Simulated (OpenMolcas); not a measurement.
**A workflow on Cl**

We compute a single-point energy (doublet Cl, ROHF/def2-SVP), then the energy (doublet Cl, FCI/def2-SVP) of Cl. 

Program for the calculation: OpenMolcas 26.06.

106 further runs of the same task are left out: 106 set aside as unsound or not needed.

**1. A single-point energy at ROHF/def2-SVP (run 1)**

Input file step1.input:

```
&GATEWAY
 BasLib
 $CurrDir
 Coord
 1
 bohr
 Cl     0.00000000     0.00000000     0.00000000
 Basis
 def2-SVP
 Group
 NoSym

&SEWARD

&SCF
 UHF
 Spin
 2
 PrOrbitals
 1 2

&RASSCF
 FileOrb
 $Project.UnaOrb
 Spin
 2
 Nactel
 1 0 0
 Inactive
 8
 Ras2
 1
 OutOrbitals
 Canonical
 OrbListing
 Nothing
```

The basis set def2-SVP is read from a file made from the Basis Set Exchange's data (not shown).

Command:

```
$ export MOLCAS_MEM=1860
$ pymolcas step1.input > step1.log
```

Log:

```text
--- Start Module: gateway ---

                                              &GATEWAY

                       available to each process: 1.9 GB of memory, 1 thread

 Basis Set     1 Label: CL.DEF2-SVP
 Basis set is read from library:.
 basistype.tbl is not found

++    Symmetry information:
      ---------------------

                    Character Table for C1

                             E
                    a        1  x, y, xy, Rz, z, xz, Ry, yz, Rx, I
--

++    Basis set information:
      ----------------------

      Basis set label: CL.DEF2-SVP.........

      Electronic valence basis set:
      ------------------
      Associated Effective Charge  17.000000 au
      Associated Actual Charge     17.000000 au
      Nuclear Model: Point charge

      Shell  nPrim  nBasis  Cartesian Spherical Contaminant
         s      10       4        X
         p       7       3        X
         d       1       1                 X
--

++    Molecular structure info:
      -------------------------

                    ************************************************
                    **** Cartesian Coordinates / bohr, angstrom ****
                    ************************************************

     Center  Label                x              y              z                     x              y              z
        1      CL1              0.000000       0.000000       0.000000              0.000000       0.000000       0.000000
--

            Nuclear Potential Energy              0.00000000 au

--- Stop Module: gateway /rc=_RC_ALL_IS_WELL_ ---

--- Start Module: seward ---

                                              &SEWARD

                       available to each process: 1.9 GB of memory, 1 thread

               SEWARD will generate:
                  Multipole Moment integrals up to order  2
                  Kinetic Energy integrals
                  Nuclear Attraction integrals (point charge)
                  One-Electron Hamiltonian integrals
                  Velocity integrals
                  Orbital angular momentum around (  0.0000   0.0000   0.0000 )
                  Velocity quadrupole around (  0.0000   0.0000   0.0000 )
                  Two-Electron Repulsion integrals

                   Integrals are discarded if absolute value <: 1.00E-14
                   Integral cutoff threshold is set to       <: 1.00E-16

            Nuclear Potential Energy              0.00000000 au

      Basis set specifications :
      Symmetry species         a
      Basis functions           18

--- Stop Module: seward /rc=_RC_ALL_IS_WELL_ ---
--- Module seward spent 1 second ---

--- Start Module: scf ---

                                                &SCF

                       available to each process: 1.9 GB of memory, 1 thread

++    Input section:
      --------------

      Header of the integral files:

      Cartesian coordinates in angstrom:
      -----------------------------------------------------
      No.  Label        X            Y            Z
      -----------------------------------------------------
       1   CL1        0.00000000   0.00000000   0.00000000
      -----------------------------------------------------
      Nuclear repulsion energy =    0.00000000
--

++    Orbital specifications:
      -----------------------

      Symmetry species               1
                                     a
      Frozen orbitals                0
      Occupied orbitals alpha        9
      Occupied orbitals beta         8
      Secondary orbitals alpha       9
      Secondary orbitals beta       10
      Deleted orbitals               0
      Total number of orbitals      18
      Number of basis functions     18
--

      Molecular charge                           0.000

++    Optimization specifications:
      ----------------------------

      SCF Algorithm: Conventional USCF
      D(i)-D(i-1) density differences are used
      Number of density matrices in core                 5
      Maximum number of NDDO SCF iterations            400
      Maximum number of HF SCF iterations              400
      Threshold for SCF energy change             1.00E-09
      Threshold for density matrix                1.00E-04
      Threshold for Fock matrix                   1.50E-04
      Threshold for linear dependence             1.00E-09
      Threshold at which DIIS is turned on        1.50E-01
      Maximum depth in the DIIS procedure                5
      Maximum depth in the BFGS Hessian update          30
      Threshold at which QNR/C2DIIS is turned on  7.50E-02
      Threshold for Norm(delta) (QNR/C2DIIS)      1.00E-03
      All orbitals punched on: UHFORB
--

      Input vectors read from INPORB
      Orbital file label: *Guess orbitals

++ Convergence information
                               UHF SCF        iterations: Energy and convergence statistics

[... 10 lines left out ...]
       Convergence after   7 Iterations
[... 3 lines left out ...]
 *                                             SCF/KS-DFT Program, Final results                                             *
 *                                                       Final Results                                                       *
[... 101 lines left out ...]
      Title: Natural orbitals
[... 36 lines left out ...]
      Dipole Moment (debye):
[... 31 lines left out ...]
      Nuclear repulsion energy =    0.00000000
[... 15 lines left out ...]
++    Orbital specifications:
      -----------------------

      Symmetry species                           1
                                                 a
      Frozen orbitals                            0
      Inactive orbitals                          8
      Active orbitals                            1
      RAS1 orbitals                              0
      RAS2 orbitals                              1
      RAS3 orbitals                              0
      Secondary orbitals                         9
      Deleted orbitals                           0
      Number of basis functions                 18
--

++    CI expansion specifications:
      ----------------------------

      Number of CSFs                             1
      Number of determinants                     1
      Number of root(s) required                 1
      Root chosen for geometry opt.              1
      CI root used                               1

      highest root included in the CI            1
      max. size of the explicit Hamiltonian      1
--

++    Optimization specifications:
      ----------------------------

      RASSCF algorithm: Conventional
      Maximum number of macro iterations       200
      Maximum number of SX iterations          100
      Threshold for RASSCF energy            1.000E-08
      Threshold for max MO rotation          1.000E-01
      Threshold for max BLB element          1.000E-04
      Level shift parameter                  5.000E-01
      Make Quasi-Newton update
--

      The MO-coefficients are taken from the file:
      step1.UnaOrb
      Title:UHF natural orbitals

      Total molecular charge    0.00

      ************************************************************************************************************************
      *                                            Wave function control section                                             *
      ************************************************************************************************************************

                                         RASSCF iterations: Energy and convergence statistics
                                         ----------------------------------------------------

          iter iter root      energy       change     param      element    value   shift minimum  type update hh:mm:ss
 Nr of preliminary CI iterations:   1
        1   1    4    1  -459.31539801    0.00E+00   1.97E-03    9  13 1 -3.33E-03*  0.31   0.00    SX    NO    0:00:00
        2   1    4    1  -459.31540665   -8.64E-06* -5.67E-04    9  13 1 -9.59E-04*  0.31   0.00    SX    NO    0:00:00
        3   1    4    1  -459.31540760   -9.46E-07*  2.06E-04    9  13 1 -3.49E-04*  0.31   0.00    SX    NO    0:00:00
        4   1    3    1  -459.31540773   -1.26E-07*  7.50E-05    9  13 1 -1.27E-04*  0.31   0.00    SX    NO    0:00:00
        5   1    3    1  -459.31540774   -1.69E-08*  4.33E-05    9  13 1 -4.63E-05   0.31   1.58    QN   YES    0:00:00
        6   1    2    1  -459.31540775   -2.64E-09  -2.91E-07    8  14 1  1.15E-06   0.31   1.00    QN   YES    0:00:00
      Convergence after  6 iterations
        7   1    2    1  -459.31540775    1.71E-13  -2.91E-07    8  14 1  4.02E-07   0.31   1.00    QN   YES    0:00:00

      ************************************************************************************************************************
                                                      Wave function printout:
                       occupation of active orbitals, and spin coupling of open shells (u,d: Spin up or down)
      ************************************************************************************************************************

      Note: transformation to natural orbitals
      has been made, which may change the order of the CSFs.

      printout of CI-coefficients larger than  0.05 for root  1
      energy=    -459.315408
      conf/sym  1     Coeff  Weight
             1  u   1.00000 1.00000

      Natural orbitals and occupation numbers for root  1
      sym 1:   1.000000

      ************************************************************************************************************************
      *                                                    Final results                                                     *
      ************************************************************************************************************************

++    Final optimization conditions:
      ------------------------------

      Average CI energy                            -459.31540775
      RASSCF energy for state  1                   -459.31540775
      Super-CI energy                                -0.00000000
      RASSCF energy change                            0.00000000
      Max change in MO coefficients              -6.285E-07
      Max non-diagonal density matrix element    -2.914E-07
      Maximum BLB matrix element                  4.018E-07
      (orbital pair   8,  14 in symmetry   1)
      Norm of electronic gradient            4.859E-07
--

      Final state energy(ies):
      ------------------------

::    RASSCF root number  1 Total energy:   -459.31540775
      Von Neumann Entropy (Root   1) =  0.50000

      Mulliken population analysis for root number:  1
      -----------------------------------------------

++    Molecular charges:
      ------------------

      Mulliken charges per centre
      ---------------------------

                CL1
      Total   17.0000

      N-E     -0.0000

      Total electronic charge=   17.000000

      Total            charge=   -0.000000
--

      Expectation values of various properties for root number:  1
      -----------------------------------------------------------

++    Molecular properties:
      ---------------------

      Charge (e):
                      =   -0.0000
      Dipole Moment (debye):
      Origin of the operator (angstrom)=    0.0000    0.0000    0.0000
                   X=  6.8891E-16               Y= -4.4111E-16               Z=  6.7724E-16           Total=  1.0620E-15
      Quadrupole Moment (debye*angstrom):
      Origin of the operator (angstrom)=    0.0000    0.0000    0.0000
                  XX= -1.2141E+01              XY= -9.5092E-01              XZ=  1.3279E-01              YY= -1.1197E+01
                  YZ= -2.1416E-01              ZZ= -1.2701E+01
      In traceless form (debye*angstrom)
                  XX= -1.9208E-01              XY= -1.4264E+00              XZ=  1.9919E-01              YY=  1.2238E+00
                  YZ= -3.2123E-01              ZZ= -1.0317E+00
--

      Mulliken spin population analysis for root number:  1
      ---------------------------------------------------

++    Molecular charges:
      ------------------

      Mulliken spin population per centre
      ---------------------------

                CL1
      Total    1.0000

      Total electronic spin=    1.000000
--

      Canonical orbitals are written to the RASORB file
      Natural orbitals for root   1 are written to the RASORB.1 file
      Spin density orbitals for root   1 are written to the SPDORB.1 file

--- Stop Module: rasscf /rc=_RC_ALL_IS_WELL_ ---
--- Module rasscf spent 1 second ---

.##################.
.# Happy landing! #.
.##################.

    Timing: Wall=5.01 User=3.91 System=0.99
```

It took 5.4 s on 1 thread of AMD EPYC 7R43 (Zen 3), shared host; peak memory 0.37 GiB.

[end of part 1 of 2]
